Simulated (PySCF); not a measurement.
# CdSi (triplet) at other levels of theory, part 3 of 4

PySCF 2.14.0; each run moves one setting of the base script, with the edits that it forces. Earlier steps stand in the parts before.

**7. Geometry optimisation**

Edit 5 changes step after the SCF: mp2 → optimize.

input.py

```python
from pyscf import gto, scf
from pyscf.geomopt.geometric_solver import optimize

mol = gto.M(
    atom='Cd 0 0 0; Si 0 0 2.515',
    basis='crenbl',
    ecp={'Cd': 'crenbl', 'Si': 'crenbl'},
    charge=0,
    spin=2,
    symmetry=True,
    verbose=4,
)
mf = scf.UHF(mol)
mf.kernel()
mol_eq = optimize(mf, maxsteps=30)
print('optimised geometry (angstrom)')
print(mol_eq.tostring('raw'))
print('orbital energies (hartree):', [e[max(0, n-3):n+3].round(4) for e, n in zip(mf.mo_energy, mol.nelec)])
```

Launch:

```console
$ OMP_NUM_THREADS=1 python input.py
```

Output:

```text
[lines on the frontier levels of each cycle are left out]
PySCF version 2.14.0

[INPUT] verbose = 4
[INPUT] num. atoms = 2
[INPUT] num. electrons = 24
[INPUT] charge = 0
[INPUT] spin (= nelec alpha-beta = 2S) = 2
[INPUT] symmetry True subgroup None
[INPUT] Mole.unit = angstrom
[INPUT] Symbol           X                Y                Z      unit          X                Y                Z       unit  Magmom
[INPUT]  1 Cd     0.000000000000   0.000000000000   0.000000000000 AA    0.000000000000   0.000000000000   0.000000000000 Bohr   0.0
[INPUT]  2 Si     0.000000000000   0.000000000000   2.515000000000 AA    0.000000000000   0.000000000000   4.752661203281 Bohr   0.0

nuclear repulsion = 16.8326747012326
point group symmetry = Coov
symmetry origin: [0.         0.         1.07318156]
symmetry axis x: [1. 0. 0.]
symmetry axis y: [0. 1. 0.]
symmetry axis z: [0. 0. 1.]
num. orbitals of irrep A1 = 22
num. orbitals of irrep E1x = 13
num. orbitals of irrep E1y = 13
num. orbitals of irrep E2x = 4
num. orbitals of irrep E2y = 4
number of shells = 22
number of NR pGTOs = 56
number of NR cGTOs = 56
basis = crenbl
ecp = {'Cd': 'crenbl', 'Si': 'crenbl'}

******** <class 'pyscf.scf.uhf_symm.SymAdaptedUHF'> ********
method = SymAdaptedUHF
initial guess = minao
damping factor = 0
level_shift factor = 0
DIIS = <class 'pyscf.scf.diis.CDIIS'>
diis_start_cycle = 1
diis_space = 8
diis_damp = 0
SCF conv_tol = 1e-09
SCF conv_tol_grad = None
SCF max_cycles = 50
direct_scf = True
direct_scf_tol = 1e-13
number electrons alpha = 13  beta = 11
Freeze 0 electrons in irreps []
    24 free electrons in irreps A1 E1x E1y E2x E2y
Set gradient conv threshold to 3.16228e-05
init E= -134.423854548517

cycle= 1 E= -168.803194813433  delta_E= -34.4  |g|= 1.76  |ddm|= 6.69
cycle= 2 E= -168.816748587995  delta_E= -0.0136  |g|= 1.59  |ddm|= 3.47
cycle= 3 E= -169.589661170285  delta_E= -0.773  |g|= 0.106  |ddm|= 1.45
cycle= 4 E= -169.60301872465  delta_E= -0.0134  |g|= 0.039  |ddm|= 0.256
cycle= 5 E= -169.60765109461  delta_E= -0.00463  |g|= 0.0227  |ddm|= 0.113
cycle= 6 E= -169.610861661574  delta_E= -0.00321  |g|= 0.0147  |ddm|= 0.127
cycle= 7 E= -169.612691051425  delta_E= -0.00183  |g|= 0.0102  |ddm|= 0.112
cycle= 8 E= -169.613862157184  delta_E= -0.00117  |g|= 0.00614  |ddm|= 0.126
cycle= 9 E= -169.614339390483  delta_E= -0.000477  |g|= 0.00154  |ddm|= 0.133
cycle= 10 E= -169.614340642186  delta_E= -1.25e-06  |g|= 0.000843  |ddm|= 0.0124
cycle= 11 E= -169.614347218852  delta_E= -6.58e-06  |g|= 0.000319  |ddm|= 0.0207
cycle= 12 E= -169.614347896157  delta_E= -6.77e-07  |g|= 6.16e-05  |ddm|= 0.00453
cycle= 13 E= -169.614347903995  delta_E= -7.84e-09  |g|= 3.18e-05  |ddm|= 0.000495
cycle= 14 E= -169.614347907309  delta_E= -3.31e-09  |g|= 1.7e-05  |ddm|= 0.000153
cycle= 15 E= -169.614347908986  delta_E= -1.68e-09  |g|= 4.77e-06  |ddm|= 0.00016
cycle= 16 E= -169.614347909133  delta_E= -1.47e-10  |g|= 9.4e-07  |ddm|= 6.77e-05
Extra cycle  E= -169.614347909135  delta_E= -1.96e-12  |g|= 5.41e-07  |ddm|= 2.69e-06
converged SCF energy = -169.614347909135  <S^2> = 2.5521244  2S+1 = 3.3479094
Create scanner for <class 'pyscf.grad.uhf.Gradients'>
Create scanner for <class 'pyscf.scf.uhf_symm.SymAdaptedUHF'>
input.py

Current date and time:

#|     Arguments passed to driver run_optimizer():      |#
logIni                    <dir>
maxiter                   30
----------------------------------------------------------
Custom engine selected.
Bonds will be generated from interatomic distances less than 1.20 times sum of covalent radii
6 internal coordinates being used (instead of 6 Cartesians)
Internal coordinate system (atoms numbered from 1):
Distance 1-2
Translation-X 1-2
Translation-Y 1-2
Translation-Z 1-2
Rotation-A 1-2
Rotation-B 1-2
Rotation-C 1-2
> ===== Optimization Info: ====
> Job type: Energy minimization
> Maximum number of optimization cycles: 30
> Initial / maximum trust radius (Angstrom): 0.100 / 0.300
> Convergence Criteria:
> Will converge when all 5 criteria are reached:
>  |Delta-E| < 1.00e-06
>  RMS-Grad  < 3.00e-04
>  Max-Grad  < 4.50e-04
>  RMS-Disp  < 1.20e-03
>  Max-Disp  < 1.80e-03
> === End Optimization Info ===

Geometry optimization cycle 1
Cartesian coordinates (Angstrom)
 Atom        New coordinates             dX        dY        dZ
  Cd   0.000000   0.000000   0.000000    0.000000  0.000000  0.000000
  Si   0.000000   0.000000   2.515000    0.000000  0.000000 -0.000000

WARN: Mole.unit (angstrom) is changed to Bohr

New geometry
   1 Cd     0.000000000000   0.000000000000   0.000000000000 AA    0.000000000000   0.000000000000   0.000000000000 Bohr
   2 Si     0.000000000000   0.000000000000   2.515000000000 AA    0.000000000000   0.000000000000   4.752661203281 Bohr

******** <class 'pyscf.scf.hf.SymAdaptedUHF_Scanner'> ********
method = SymAdaptedUHF_Scanner
initial guess = minao
damping factor = 0
level_shift factor = 0
DIIS = <class 'pyscf.scf.diis.CDIIS'>
diis_start_cycle = 1
diis_space = 8
diis_damp = 0
SCF conv_tol = 1e-09
SCF conv_tol_grad = None
SCF max_cycles = 50
direct_scf = True
direct_scf_tol = 1e-13
number electrons alpha = 13  beta = 11
Freeze 0 electrons in irreps []
    24 free electrons in irreps A1 E1x E1y E2x E2y
Set gradient conv threshold to 3.16228e-05
init E= -169.614347909135
cycle= 1 E= -169.614347909136  delta_E= -4.55e-13  |g|= 3.22e-07  |ddm|= 1.64e-06
Extra cycle  E= -169.614347909135  delta_E= 2.27e-13  |g|= 2.06e-07  |ddm|= 8.39e-07
converged SCF energy = -169.614347909135  <S^2> = 2.5521249  2S+1 = 3.3479097

******** <class 'pyscf.grad.rhf.Gradients_Scanner'> for <class 'pyscf.scf.hf.SymAdaptedUHF_Scanner'> ********
unit = Eh/Bohr
--------------- SymAdaptedUHF_Scanner gradients ---------------
         x                y                z
0 Cd     0.0000000000     0.0000000000     0.0207906252
1 Si     0.0000000000     0.0000000000    -0.0207906252
----------------------------------------------
cycle 1: E = -169.614347909  dE = -169.614  norm(grad) = 0.0294024
Step    0 : Gradient = 2.079e-02/2.079e-02 (rms/max) Energy = -169.6143479091
Hessian Eigenvalues: 5.00000e-02 5.00000e-02 5.00000e-02 ... 5.00000e-02 5.00000e-02 8.96150e-02

Geometry optimization cycle 2
Cartesian coordinates (Angstrom)
 Atom        New coordinates             dX        dY        dZ
  Cd   0.000000   0.000000  -0.061384    0.000000  0.000000 -0.061384
  Si   0.000000   0.000000   2.576384    0.000000  0.000000  0.061384
New geometry
   1 Cd     0.000000000000   0.000000000000  -0.061384405471 AA    0.000000000000   0.000000000000  -0.115999714659 Bohr
   2 Si     0.000000000000   0.000000000000   2.576384405470 AA    0.000000000000   0.000000000000   4.868660917939 Bohr

******** <class 'pyscf.scf.hf.SymAdaptedUHF_Scanner'> ********
method = SymAdaptedUHF_Scanner
initial guess = minao
damping factor = 0
level_shift factor = 0
DIIS = <class 'pyscf.scf.diis.CDIIS'>
diis_start_cycle = 1
diis_space = 8
diis_damp = 0
SCF conv_tol = 1e-09
SCF conv_tol_grad = None
SCF max_cycles = 50
direct_scf = True
direct_scf_tol = 1e-13
number electrons alpha = 13  beta = 11
Freeze 0 electrons in irreps []
    24 free electrons in irreps A1 E1x E1y E2x E2y
Set gradient conv threshold to 3.16228e-05
init E= -169.601063200927
cycle= 1 E= -169.617238186073  delta_E= -0.0162  |g|= 0.00769  |ddm|= 0.0673
cycle= 2 E= -169.617340274097  delta_E= -0.000102  |g|= 0.00285  |ddm|= 0.0237
cycle= 3 E= -169.617363785598  delta_E= -2.35e-05  |g|= 0.00177  |ddm|= 0.0105
cycle= 4 E= -169.617381404172  delta_E= -1.76e-05  |g|= 0.00115  |ddm|= 0.0129
cycle= 5 E= -169.617388588672  delta_E= -7.18e-06  |g|= 0.000739  |ddm|= 0.00819
cycle= 6 E= -169.617393602275  delta_E= -5.01e-06  |g|= 0.000268  |ddm|= 0.0109
cycle= 7 E= -169.617394212397  delta_E= -6.1e-07  |g|= 9.99e-05  |ddm|= 0.00372
cycle= 8 E= -169.617394265099  delta_E= -5.27e-08  |g|= 2.88e-05  |ddm|= 0.001
cycle= 9 E= -169.617394268242  delta_E= -3.14e-09  |g|= 9.44e-06  |ddm|= 0.000223
cycle= 10 E= -169.617394268637  delta_E= -3.95e-10  |g|= 2.47e-06  |ddm|= 8.69e-05
Extra cycle  E= -169.617394268654  delta_E= -1.75e-11  |g|= 1.55e-06  |ddm|= 8.06e-06
converged SCF energy = -169.617394268654  <S^2> = 2.5157095  2S+1 = 3.3260845

******** <class 'pyscf.grad.rhf.Gradients_Scanner'> for <class 'pyscf.scf.hf.SymAdaptedUHF_Scanner'> ********
unit = Eh/Bohr
--------------- SymAdaptedUHF_Scanner gradients ---------------
         x                y                z
0 Cd     0.0000000000     0.0000000000     0.0066252069
1 Si     0.0000000000     0.0000000000    -0.0066252069
----------------------------------------------
cycle 2: E = -169.617394269  dE = -0.00304636  norm(grad) = 0.00936946
Step    1 : Displace = 6.138e-02/6.138e-02 (rms/max) Trust = 1.000e-01 (=) Grad = 6.625e-03/6.625e-03 (rms/max) E (change) = -169.6173942687 (-3.046e-03) Quality = 1.263
Hessian Eigenvalues: 5.00000e-02 5.00000e-02 5.00000e-02 ... 5.00000e-02 5.00000e-02 6.10580e-02

Geometry optimization cycle 3
Cartesian coordinates (Angstrom)
 Atom        New coordinates             dX        dY        dZ
  Cd  -0.000000   0.000000  -0.090094   -0.000000  0.000000 -0.028710
  Si  -0.000000   0.000000   2.605094   -0.000000  0.000000  0.028710
New geometry
   1 Cd     0.000000000000   0.000000000000  -0.090094068522 AA    0.000000000000   0.000000000000  -0.170253114955 Bohr
   2 Si     0.000000000000   0.000000000000   2.605094068521 AA    0.000000000000   0.000000000000   4.922914318234 Bohr

******** <class 'pyscf.scf.hf.SymAdaptedUHF_Scanner'> ********
method = SymAdaptedUHF_Scanner
initial guess = minao
damping factor = 0
level_shift factor = 0
DIIS = <class 'pyscf.scf.diis.CDIIS'>
diis_start_cycle = 1
diis_space = 8
diis_damp = 0
SCF conv_tol = 1e-09
SCF conv_tol_grad = None
SCF max_cycles = 50
direct_scf = True
direct_scf_tol = 1e-13
number electrons alpha = 13  beta = 11
Freeze 0 electrons in irreps []
    24 free electrons in irreps A1 E1x E1y E2x E2y
Set gradient conv threshold to 3.16228e-05
init E= -169.610931943576
cycle= 1 E= -169.617821553075  delta_E= -0.00689  |g|= 0.00329  |ddm|= 0.0292
cycle= 2 E= -169.617843314524  delta_E= -2.18e-05  |g|= 0.00137  |ddm|= 0.0107
cycle= 3 E= -169.617849687365  delta_E= -6.37e-06  |g|= 0.00091  |ddm|= 0.00552
cycle= 4 E= -169.617855464539  delta_E= -5.78e-06  |g|= 0.000533  |ddm|= 0.00804
cycle= 5 E= -169.617858313102  delta_E= -2.85e-06  |g|= 0.00026  |ddm|= 0.00771
cycle= 6 E= -169.617858737971  delta_E= -4.25e-07  |g|= 0.000134  |ddm|= 0.00264
cycle= 7 E= -169.617858854034  delta_E= -1.16e-07  |g|= 4.92e-05  |ddm|= 0.00152
cycle= 8 E= -169.617858867675  delta_E= -1.36e-08  |g|= 1.5e-05  |ddm|= 0.0005
cycle= 9 E= -169.617858868559  delta_E= -8.84e-10  |g|= 4.61e-06  |ddm|= 0.000125
Extra cycle  E= -169.617858868617  delta_E= -5.77e-11  |g|= 2.84e-06  |ddm|= 1.78e-05
converged SCF energy = -169.617858868617  <S^2> = 2.4942753  2S+1 = 3.3131709

******** <class 'pyscf.grad.rhf.Gradients_Scanner'> for <class 'pyscf.scf.hf.SymAdaptedUHF_Scanner'> ********
unit = Eh/Bohr
--------------- SymAdaptedUHF_Scanner gradients ---------------
         x                y                z
0 Cd     0.0000000000     0.0000000000     0.0021345783
1 Si     0.0000000000     0.0000000000    -0.0021345783
----------------------------------------------
cycle 3: E = -169.617858869  dE = -0.0004646  norm(grad) = 0.00301875
Step    2 : Displace = 2.871e-02/2.871e-02 (rms/max) Trust = 1.414e-01 (+) Grad = 2.135e-03/2.135e-03 (rms/max) E (change) = -169.6178588686 (-4.646e-04) Quality = 1.293
Hessian Eigenvalues: 4.13857e-02 5.00000e-02 5.00000e-02 ... 5.00000e-02 5.00000e-02 5.00000e-02

Geometry optimization cycle 4
Cartesian coordinates (Angstrom)
 Atom        New coordinates             dX        dY        dZ
  Cd  -0.000000   0.000000  -0.103741   -0.000000  0.000000 -0.013647
  Si  -0.000000   0.000000   2.618741   -0.000000  0.000000  0.013647
New geometry
   1 Cd     0.000000000000   0.000000000000  -0.103740938291 AA    0.000000000000   0.000000000000  -0.196041961275 Bohr
   2 Si     0.000000000000   0.000000000000   2.618740938290 AA    0.000000000000   0.000000000000   4.948703164555 Bohr

******** <class 'pyscf.scf.hf.SymAdaptedUHF_Scanner'> ********
method = SymAdaptedUHF_Scanner
initial guess = minao
damping factor = 0
level_shift factor = 0
DIIS = <class 'pyscf.scf.diis.CDIIS'>
diis_start_cycle = 1
diis_space = 8
diis_damp = 0
SCF conv_tol = 1e-09
SCF conv_tol_grad = None
SCF max_cycles = 50
direct_scf = True
direct_scf_tol = 1e-13
number electrons alpha = 13  beta = 11
Freeze 0 electrons in irreps []
    24 free electrons in irreps A1 E1x E1y E2x E2y
Set gradient conv threshold to 3.16228e-05
init E= -169.614798758904
cycle= 1 E= -169.617914180332  delta_E= -0.00312  |g|= 0.0015  |ddm|= 0.0135
cycle= 2 E= -169.617919040966  delta_E= -4.86e-06  |g|= 0.000661  |ddm|= 0.00503
cycle= 3 E= -169.617920620091  delta_E= -1.58e-06  |g|= 0.000453  |ddm|= 0.00276
cycle= 4 E= -169.617922112846  delta_E= -1.49e-06  |g|= 0.000269  |ddm|= 0.0041
cycle= 5 E= -169.617922814658  delta_E= -7.02e-07  |g|= 0.000139  |ddm|= 0.00357
cycle= 6 E= -169.617922982889  delta_E= -1.68e-07  |g|= 6.08e-05  |ddm|= 0.00194
cycle= 7 E= -169.617923006601  delta_E= -2.37e-08  |g|= 2.45e-05  |ddm|= 0.000668
cycle= 8 E= -169.617923009187  delta_E= -2.59e-09  |g|= 7.5e-06  |ddm|= 0.000211
cycle= 9 E= -169.617923009395  delta_E= -2.07e-10  |g|= 2.21e-06  |ddm|= 6.21e-05
Extra cycle  E= -169.617923009408  delta_E= -1.3e-11  |g|= 1.36e-06  |ddm|= 8.23e-06
converged SCF energy = -169.617923009408  <S^2> = 2.4830567  2S+1 = 3.3063918

******** <class 'pyscf.grad.rhf.Gradients_Scanner'> for <class 'pyscf.scf.hf.SymAdaptedUHF_Scanner'> ********
unit = Eh/Bohr
--------------- SymAdaptedUHF_Scanner gradients ---------------
         x                y                z
0 Cd     0.0000000000     0.0000000000     0.0003920314
1 Si     0.0000000000     0.0000000000    -0.0003920314
----------------------------------------------
cycle 4: E = -169.617923009  dE = -6.41408e-05  norm(grad) = 0.000554416
Step    3 : Displace = 1.365e-02/1.365e-02 (rms/max) Trust = 2.000e-01 (+) Grad = 3.920e-04/3.920e-04 (rms/max) E (change) = -169.6179230094 (-6.414e-05) Quality = 1.165
Hessian Eigenvalues: 3.37849e-02 5.00000e-02 5.00000e-02 ... 5.00000e-02 5.00000e-02 5.00000e-02

Geometry optimization cycle 5
Cartesian coordinates (Angstrom)
 Atom        New coordinates             dX        dY        dZ
  Cd  -0.000000   0.000000  -0.106811   -0.000000  0.000000 -0.003070
  Si  -0.000000   0.000000   2.621811   -0.000000  0.000000  0.003070
New geometry
   1 Cd     0.000000000000   0.000000000000  -0.106811157888 AA    0.000000000000   0.000000000000  -0.201843835456 Bohr
   2 Si     0.000000000000   0.000000000000   2.621811157888 AA    0.000000000000   0.000000000000   4.954505038737 Bohr

******** <class 'pyscf.scf.hf.SymAdaptedUHF_Scanner'> ********
method = SymAdaptedUHF_Scanner
initial guess = minao
damping factor = 0
level_shift factor = 0
DIIS = <class 'pyscf.scf.diis.CDIIS'>
diis_start_cycle = 1
diis_space = 8
diis_damp = 0
SCF conv_tol = 1e-09
SCF conv_tol_grad = None
SCF max_cycles = 50
direct_scf = True
direct_scf_tol = 1e-13
number electrons alpha = 13  beta = 11
Freeze 0 electrons in irreps []
    24 free electrons in irreps A1 E1x E1y E2x E2y
Set gradient conv threshold to 3.16228e-05
init E= -169.617237568266
cycle= 1 E= -169.617925002959  delta_E= -0.000687  |g|= 0.000332  |ddm|= 0.003
cycle= 2 E= -169.617925247619  delta_E= -2.45e-07  |g|= 0.00015  |ddm|= 0.00112
cycle= 3 E= -169.617925330441  delta_E= -8.28e-08  |g|= 0.000104  |ddm|= 0.000635
cycle= 4 E= -169.617925408914  delta_E= -7.85e-08  |g|= 6.33e-05  |ddm|= 0.00093
cycle= 5 E= -169.617925442679  delta_E= -3.38e-08  |g|= 3.86e-05  |ddm|= 0.00069
cycle= 6 E= -169.617925456558  delta_E= -1.39e-08  |g|= 1.45e-05  |ddm|= 0.000593
cycle= 7 E= -169.61792545804  delta_E= -1.48e-09  |g|= 5.58e-06  |ddm|= 0.000171
cycle= 8 E= -169.617925458185  delta_E= -1.45e-10  |g|= 1.71e-06  |ddm|= 5.01e-05
Extra cycle  E= -169.617925458192  delta_E= -7.19e-12  |g|= 1.06e-06  |ddm|= 7.41e-06
converged SCF energy = -169.617925458192  <S^2> = 2.4804409  2S+1 = 3.3048092

******** <class 'pyscf.grad.rhf.Gradients_Scanner'> for <class 'pyscf.scf.hf.SymAdaptedUHF_Scanner'> ********
unit = Eh/Bohr
--------------- SymAdaptedUHF_Scanner gradients ---------------
         x                y                z
0 Cd     0.0000000000     0.0000000000     0.0000319731
1 Si     0.0000000000     0.0000000000    -0.0000319731
----------------------------------------------
cycle 5: E = -169.617925458  dE = -2.44878e-06  norm(grad) = 4.52168e-05
Step    4 : Displace = 3.070e-03/3.070e-03 (rms/max) Trust = 2.828e-01 (+) Grad = 3.197e-05/3.197e-05 (rms/max) E (change) = -169.6179254582 (-2.449e-06) Quality = 1.077
Hessian Eigenvalues: 3.10295e-02 5.00000e-02 5.00000e-02 ... 5.00000e-02 5.00000e-02 5.00000e-02

Geometry optimization cycle 6
Cartesian coordinates (Angstrom)
 Atom        New coordinates             dX        dY        dZ
  Cd  -0.000000   0.000000  -0.107084   -0.000000  0.000000 -0.000273
  Si  -0.000000   0.000000   2.622084   -0.000000  0.000000  0.000273
New geometry
   1 Cd     0.000000000000   0.000000000000  -0.107083793037 AA    0.000000000000   0.000000000000  -0.202359041219 Bohr
   2 Si     0.000000000000   0.000000000000   2.622083793036 AA    0.000000000000   0.000000000000   4.955020244500 Bohr

******** <class 'pyscf.scf.hf.SymAdaptedUHF_Scanner'> ********
method = SymAdaptedUHF_Scanner
initial guess = minao
damping factor = 0
level_shift factor = 0
DIIS = <class 'pyscf.scf.diis.CDIIS'>
diis_start_cycle = 1
diis_space = 8
diis_damp = 0
SCF conv_tol = 1e-09
SCF conv_tol_grad = None
SCF max_cycles = 50
direct_scf = True
direct_scf_tol = 1e-13
number electrons alpha = 13  beta = 11
Freeze 0 electrons in irreps []
    24 free electrons in irreps A1 E1x E1y E2x E2y
Set gradient conv threshold to 3.16228e-05
init E= -169.617864656538
cycle= 1 E= -169.617925471326  delta_E= -6.08e-05  |g|= 2.94e-05  |ddm|= 0.000266
cycle= 2 E= -169.617925473246  delta_E= -1.92e-09  |g|= 1.33e-05  |ddm|= 9.93e-05
cycle= 3 E= -169.617925473903  delta_E= -6.56e-10  |g|= 9.26e-06  |ddm|= 5.63e-05
Extra cycle  E= -169.617925474256  delta_E= -3.54e-10  |g|= 7.28e-06  |ddm|= 4.11e-05
converged SCF energy = -169.617925474256  <S^2> = 2.4803308  2S+1 = 3.3047426

******** <class 'pyscf.grad.rhf.Gradients_Scanner'> for <class 'pyscf.scf.hf.SymAdaptedUHF_Scanner'> ********
unit = Eh/Bohr
--------------- SymAdaptedUHF_Scanner gradients ---------------
         x                y                z
0 Cd     0.0000000000     0.0000000000    -0.0000026729
1 Si     0.0000000000     0.0000000000     0.0000026729
----------------------------------------------
cycle 6: E = -169.617925474  dE = -1.60645e-08  norm(grad) = 3.78009e-06
Step    5 : Displace = 2.726e-04/2.726e-04 (rms/max) Trust = 3.000e-01 (+) Grad = 2.673e-06/2.673e-06 (rms/max) E (change) = -169.6179254743 (-1.606e-08) Quality = 0.975
Hessian Eigenvalues: 3.10295e-02 5.00000e-02 5.00000e-02 ... 5.00000e-02 5.00000e-02 5.00000e-02
Converged! =D

    #| If this code has benefited your research, please support us by citing: |#
    #| Wang, L.-P.; Song, C.C. (2016) "Geometry optimization made simple with |#
    #| translation and rotation coordinates", J. Chem, Phys. 144, 214108.     |#
    #|                                     |#
optimised geometry (angstrom)
Cd          0.00000000        0.00000000       -0.10708379
Si          0.00000000        0.00000000        2.62208379
orbital energies (hartree): [array([-0.338 , -0.2809, -0.2809,  0.0027,  0.0579,  0.0579]), array([-0.7668, -0.4656, -0.2986,  0.0199,  0.0199,  0.0295])]
```

Run time: 6 s. Hardware: 1 thread of Arm Neoverse V1, shared host.

Result: at the starting geometry E(SCF) = -169.614348 Eh (no change), ⟨S²⟩ = 2.552, optimised bond 2.729 Å in 6 steps; the optimisation lowers the energy by 0.097 eV.

Step by step:

```
step  energy from step 1 (hartree)
   1                      0.000000
   2                     -0.003046
   3                     -0.003511
   4                     -0.003575
   5                     -0.003578
   6                     -0.003578
```

The bond:

```
   bond  before (Å)  after (Å)  change (Å)
Cd1–Si2       2.515      2.729      +0.214
```

[end of part 3 of 4]
